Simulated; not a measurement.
# SiPbO3: the cost of one run

Method: DFT PBE, scalar-relativistic, plane waves, PAW.

## (1) The starting structure

It takes space group P6/mmm (No. 191, hexagonal). Conventional cell: a = 4.696 Å, b = 4.696 Å, c = 2.845 Å, α = 90.00°, β = 90.00°, γ = 120.00°. Around Si (site symmetry 6/mmm) lie 2 Pb at 1.42 Å. Pb (site symmetry 6/mmm) has 2 Si at 1.42 Å as nearest neighbours. Around O (site symmetry mmm) lie 4 O at 2.35 Å and 2 Pb at 2.35 Å.

As a file:

```
CELL_PARAMETERS angstrom
4.69576 0.00000 0.00000
-2.34788 4.06665 0.00000
0.00000 0.00000 2.84516
ATOMIC_POSITIONS crystal
Si 0.00000 0.00000 0.50000
Pb 0.00000 0.00000 0.00000
O 0.50000 0.00000 0.00000
O 0.00000 0.50000 0.00000
O 0.50000 0.50000 0.00000
```

Recipe of the guess: random cell by space group and Wyckoff sites (P6/mmm, No. 191). Lengths come from tabulated atomic sizes and are only a guess.

## (2) Probe: one point on a coarse mesh

Input file input.yaml:

```yaml
crystal:
  lattice:
    - [4.69576246, 0.0, 0.0]
    - [-2.34788123, 4.06664958, 0.0]
    - [0.0, 0.0, 2.84515618]
  atoms:
    - { symbol: Si, position: [0.0, 0.0, 0.5] }
    - { symbol: Pb, position: [0.0, 0.0, 0.0] }
    - { symbol: O, position: [0.5, 0.0, 0.0] }
    - { symbol: O, position: [0.0, 0.5, 0.0] }
    - { symbol: O, position: [0.5, 0.5, 0.0] }
basis:
  ecutwfc: 420
kpoints:
  mp_grid: { grid: [6, 6, 6] }
hamiltonian:
  xc: pbe
scf:
  occupations: { method: gaussian, width: 0.1 }
  lower_state_search: "off"
output:
  forces: true
  stress: true
  eigenvalues: true
```

Command:

```console
$ dft run input.yaml --threads 1 --pin off --max-ram 2048MiB --backend cpu --events-out ev --progress --plain --runs-dir out
```

**Question.** How long does this run take on 1 thread of Arm Neoverse V2, shared host, and how much memory does it need?

About 3.1 s, with a peak of 0.32 GiB.
